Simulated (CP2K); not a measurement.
**revPBE-D3(BJ)/TZV2P-MOLOPT-PBE-GTH (core potential) run of GeSiH6O (SMILES [SiH3][O][GeH3])**

Aim: the energy change on altering one bond length of GeSiH6O at revPBE-D3(BJ)/TZV2P-MOLOPT-PBE-GTH (core potential), from 2 runs. 

The calculation is run with CP2K 2026.2.

## 1. The system as given

GeSiH6O: 9 atoms, total charge 0, spin state singlet. SMILES: `[SiH3][O][GeH3]`. Geometry: relaxed at PBE0-D4/def2-TZVP.

Bond lengths: Si1–O2 1.633 Å, O2–Ge3 1.776 Å, Si1–H4 1.490 Å, Si1–H5 1.484 Å, Si1–H6 1.490 Å, Ge3–H7 1.532 Å, Ge3–H8 1.538 Å, Ge3–H9 1.538 Å. Some angles: Si1–O2–Ge3 134.7°, O2–Si1–H4 111.0°, O2–Si1–H5 108.2°, O2–Si1–H6 111.0°, O2–Ge3–H7 105.5°, O2–Ge3–H8 108.4°, O2–Ge3–H9 108.4°, H4–Si1–H5 109.4°, H4–Si1–H6 107.8°, H5–Si1–H6 109.4°.

## 2. The energy at revPBE-D3(BJ)/TZV2P-MOLOPT-PBE-GTH (core potential)

Contents of qs.inp:

```
&FORCE_EVAL
   METHOD QS
   &DFT
      BASIS_SET_FILE_NAME BASIS_MOLOPT_UZH
      POTENTIAL_FILE_NAME POTENTIAL_UZH
      &QS
         METHOD GPW
         EPS_DEFAULT 1.0E-10
      &END QS
      &MGRID
         CUTOFF 400
         REL_CUTOFF 50
         NGRIDS 4
      &END MGRID
      &POISSON
         PERIODIC NONE
         POISSON_SOLVER MULTIPOLE
      &END POISSON
      &SCF
         SCF_GUESS ATOMIC
         EPS_SCF 1.0E-06
         MAX_SCF 100
         ADDED_MOS 3
         &DIAGONALIZATION
            ALGORITHM STANDARD
         &END DIAGONALIZATION
         &MIXING
            METHOD BROYDEN_MIXING
            ALPHA 0.2
            NBUFFER 8
         &END MIXING
      &END SCF
      &XC
         &XC_FUNCTIONAL
            &PBE
               PARAMETRIZATION REVPBE
            &END PBE
         &END XC_FUNCTIONAL
         &VDW_POTENTIAL
            POTENTIAL_TYPE PAIR_POTENTIAL
            &PAIR_POTENTIAL
               TYPE DFTD3(BJ)
               PARAMETER_FILE_NAME dftd3.dat
               REFERENCE_FUNCTIONAL revPBE
               R_CUTOFF 15
            &END PAIR_POTENTIAL
         &END VDW_POTENTIAL
      &END XC
      &PRINT
         &MOMENTS
            PERIODIC F
            REFERENCE COM
            MAX_MOMENT 1
         &END MOMENTS
         &MO ON
            ENERGIES T
            OCCUPATION_NUMBERS T
            NDIGITS 6
            &EACH
               QS_SCF 0
            &END EACH
            ADD_LAST NUMERIC
         &END MO
         &HIRSHFELD OFF
         &END HIRSHFELD
      &END PRINT
   &END DFT
   &SUBSYS
      &CELL
         ABC 11 11.2 11.2
         PERIODIC NONE
      &END CELL
      &COORD
         Si    -0.686600     1.033100    -0.921400
         O      0.592700     0.201900    -0.339400
         Ge     0.809800    -1.049500     0.901700
         H     -1.697500     0.113200    -1.514500
         H     -0.195800     1.964800    -1.966700
         H     -1.355600     1.810800     0.159300
         H      2.310800    -1.355600     0.917000
         H     -0.018800    -2.280500     0.498400
         H      0.329300    -0.484400     2.248700
      &END COORD
      &TOPOLOGY
         &CENTER_COORDINATES
         &END CENTER_COORDINATES
      &END TOPOLOGY
      &KIND Si
         BASIS_SET TZV2P-MOLOPT-PBE-GTH-q4
         POTENTIAL GTH-PBE-q4
      &END KIND
      &KIND O
         BASIS_SET TZV2P-MOLOPT-PBE-GTH-q6
         POTENTIAL GTH-PBE-q6
      &END KIND
      &KIND Ge
         BASIS_SET TZV2P-MOLOPT-PBE-GTH-q4
         POTENTIAL GTH-PBE-q4
      &END KIND
      &KIND H
         BASIS_SET TZV2P-MOLOPT-PBE-GTH-q1
         POTENTIAL GTH-PBE-q1
      &END KIND
   &END SUBSYS
&END FORCE_EVAL

&GLOBAL
   PROJECT_NAME qs
   RUN_TYPE ENERGY
   PRINT_LEVEL MEDIUM
&END GLOBAL
```

Command:

```sh
$ OMP_NUM_THREADS=1 cp2k.psmp -i qs.inp -o qs.out
```

The program printed:

```text
CP2K| version string:                                       CP2K version 2026.2
[...]
 GLOBAL| Method name                                                        CP2K
[...]
 GLOBAL| Run type                                                         ENERGY
[...]
 DFT| Spin restricted Kohn-Sham (RKS) calculation                            RKS
 DFT| Multiplicity                                                             1
[...]
 DFT| Charge                                                                   0
[...]
 FUNCTIONAL| PBE:
[...]
 QS| Method:                                                                 GPW
[...]
 QS| Density cutoff [a.u.]:                                                200.0
[...]
 QS| Relative density cutoff [a.u.]:                                        25.0
[...]
                             - Atoms:                                          9
[...]
                             - Spherical basis functions:                    171
[...]
 Number of electrons:                                                         20
[...]
     1 NoMix/Diag. 0.20E+00    1.5     1.17686847       -26.9587257541 -2.70E+01
[...]
    26 Broy./Diag. 0.20E+00    1.9     0.00000086       -27.4868436834  4.43E-07
  *** SCF run converged in    26 steps ***
[...]
  Overlap energy of the core charge distribution:               0.00000212540843
  Self energy of the core charge distribution:                -68.58939282592395
  Core Hamiltonian energy:                                     19.08512433848002
  Hartree energy:                                              30.10781765370892
  Exchange-correlation energy:                                 -8.07645362530486
  Dispersion energy:                                           -0.01394134978475
  Total energy:                                               -27.48684368341618
[...]
                     Mulliken Population Analysis
 #  Atom  Element  Kind  Atomic population                           Net charge
       1     Si       1          3.497065                              0.502935
       2     O        2          6.701565                             -0.701565
       3     Ge       3          3.154794                              0.845206
       4     H        4          1.096936                             -0.096936
       5     H        4          1.085662                             -0.085662
       6     H        4          1.096943                             -0.096943
       7     H        4          1.110230                             -0.110230
       8     H        4          1.128328                             -0.128328
       9     H        4          1.128478                             -0.128478
 # Total charge                             20.000000                  0.000000
[...]
  Dipole moment [Debye]
    X=  0.1049120E+00 Y= -0.9208476E+00 Z=  0.9268312E+00  Total=      1.3107185
 ENERGY| Total FORCE_EVAL ( QS ) energy [hartree]            -27.486843683416179
[...]
```

Run time: 49 s. Hardware: 1 thread of Arm Neoverse V2, shared host; peak memory 1.8 GiB.

## 3. The distorted shape, same level

Contents of job.inp:

```
&FORCE_EVAL
 METHOD QS
 &DFT
  BASIS_SET_FILE_NAME BASIS_MOLOPT_UZH
  POTENTIAL_FILE_NAME POTENTIAL_UZH
  CHARGE 0
  MULTIPLICITY 1
  &QS
   METHOD GPW
   EPS_DEFAULT 1.0E-10
  &END
  &MGRID
   CUTOFF 400
   REL_CUTOFF 50
   NGRIDS 4
  &END
  # no periodic images
  &POISSON
   PERIODIC NONE
   POISSON_SOLVER MULTIPOLE
  &END
  # self-consistent field
  &SCF
   SCF_GUESS ATOMIC
   EPS_SCF 1.0E-06
   MAX_SCF 80
   ADDED_MOS 10
   &DIAGONALIZATION
    ALGORITHM STANDARD
   &END
   &MIXING
    METHOD PULAY_MIXING
    ALPHA 0.2
    NBUFFER 4
   &END
  &END
  # functional
  &XC
   &XC_FUNCTIONAL
    &PBE
     PARAMETRIZATION REVPBE
    &END
   &END
   &VDW_POTENTIAL
    POTENTIAL_TYPE PAIR_POTENTIAL
    &PAIR_POTENTIAL
     TYPE DFTD3(BJ)
     PARAMETER_FILE_NAME dftd3.dat
     REFERENCE_FUNCTIONAL revPBE
     R_CUTOFF 15
    &END
   &END
  &END
  # extra output
  &PRINT
   &MOMENTS
    PERIODIC F
    REFERENCE COM
    MAX_MOMENT 1
   &END
   &MO ON
    ENERGIES T
    OCCUPATION_NUMBERS T
    NDIGITS 6
    &EACH
     QS_SCF 0
    &END
    ADD_LAST NUMERIC
   &END
   &HIRSHFELD OFF
   &END
  &END
 &END
 &SUBSYS
  &CELL
   ABC [angstrom] 11.2 11.4 11.3
   PERIODIC NONE
  &END
  &COORD
   Si    -0.878505     1.157787    -1.008705
   O      0.592700     0.201900    -0.339400
   Ge     0.809800    -1.049500     0.901700
   H     -1.889405     0.237887    -1.601805
   H     -0.387705     2.089487    -2.054005
   H     -1.547505     1.935487     0.071995
   H      2.310800    -1.355600     0.917000
   H     -0.018800    -2.280500     0.498400
   H      0.329300    -0.484400     2.248700
  &END
  &TOPOLOGY
   &CENTER_COORDINATES
   &END
  &END
  &KIND Si
   BASIS_SET TZV2P-MOLOPT-PBE-GTH-q4
   POTENTIAL GTH-PBE-q4
  &END
  &KIND O
   BASIS_SET TZV2P-MOLOPT-PBE-GTH-q6
   POTENTIAL GTH-PBE-q6
  &END
  &KIND Ge
   BASIS_SET TZV2P-MOLOPT-PBE-GTH-q4
   POTENTIAL GTH-PBE-q4
  &END
  &KIND H
   BASIS_SET TZV2P-MOLOPT-PBE-GTH-q1
   POTENTIAL GTH-PBE-q1
  &END
 &END
&END

&GLOBAL
 PROJECT_NAME job
 RUN_TYPE ENERGY
 PRINT_LEVEL MEDIUM
&END
```

Command:

```sh
$ OMP_NUM_THREADS=1 cp2k.psmp -i job.inp -o job.out
```

The program printed, cut to the lines that bear on the results:

```text
CP2K| version string:                                       CP2K version 2026.2
[...]
 GLOBAL| Method name                                                        CP2K
[...]
 GLOBAL| Run type                                                         ENERGY
[...]
 DFT| Spin restricted Kohn-Sham (RKS) calculation                            RKS
 DFT| Multiplicity                                                             1
[...]
 DFT| Charge                                                                   0
[...]
 FUNCTIONAL| PBE:
[...]
 QS| Method:                                                                 GPW
[...]
 QS| Density cutoff [a.u.]:                                                200.0
[...]
 QS| Relative density cutoff [a.u.]:                                        25.0
[...]
                             - Atoms:                                          9
[...]
                             - Spherical basis functions:                    171
[...]
 Number of electrons:                                                         20
[...]
     1 NoMix/Diag. 0.20E+00    1.6     1.17703304       -26.8889997495 -2.69E+01
[...]
    20 Pulay/Diag. 0.20E+00    1.8     0.00000061       -27.4659042929 -1.17E-06
  *** SCF run converged in    20 steps ***
[...]
  Overlap energy of the core charge distribution:               0.00000211860291
  Self energy of the core charge distribution:                -68.58939282592395
  Core Hamiltonian energy:                                     18.80526886159512
  Hartree energy:                                              30.32626069026314
  Exchange-correlation energy:                                 -7.99474907281975
  Dispersion energy:                                           -0.01329406465849
  Total energy:                                               -27.46590429294103
[...]
                     Mulliken Population Analysis
 #  Atom  Element  Kind  Atomic population                           Net charge
       1     Si       1          3.411463                              0.588537
       2     O        2          6.815123                             -0.815123
       3     Ge       3          3.185346                              0.814654
[...]
  Dipole moment [Debye]
    X= -0.7709859E+00 Y= -0.1329329E+00 Z=  0.3038653E+00  Total=      0.8393000
 ENERGY| Total FORCE_EVAL ( QS ) energy [hartree]            -27.465904292941026
[...]
```

It took 37 s on 1 thread of Arm Neoverse V2, shared host; peak memory 1.5 GiB.

## 4. Outcome

At revPBE-D3(BJ)/TZV2P-MOLOPT-PBE-GTH (core potential):

| quantity | value |
| --- | --- |
| first shape: total energy | -27.48684 Eh |
| first shape: dipole moment | 1.31 D |
| first shape: HOMO energy | -6.96 eV |
| first shape: LUMO energy | -1.08 eV |
| first shape: HOMO–LUMO gap | 5.88 eV |
| first shape: dispersion energy | -36.60 kJ/mol |
| distorted shape: total energy | -27.46590 Eh |
| distorted shape: dipole moment | 0.84 D |
| distorted shape: HOMO energy | -6.56 eV |
| distorted shape: LUMO energy | -1.49 eV |
| distorted shape: HOMO–LUMO gap | 5.07 eV |
| distorted shape: dispersion energy | -34.90 kJ/mol |
| energy change with the Si1–O2 bond stretched from 1.633 to 1.878 Å | 0.570 eV |

**Reading.** With the Si1–O2 bond stretched from 1.633 to 1.878 Å the energy rises by 0.57 eV (13.1 kcal/mol). The first shape isn't relaxed at this level, so the change isn't measured from a minimum.
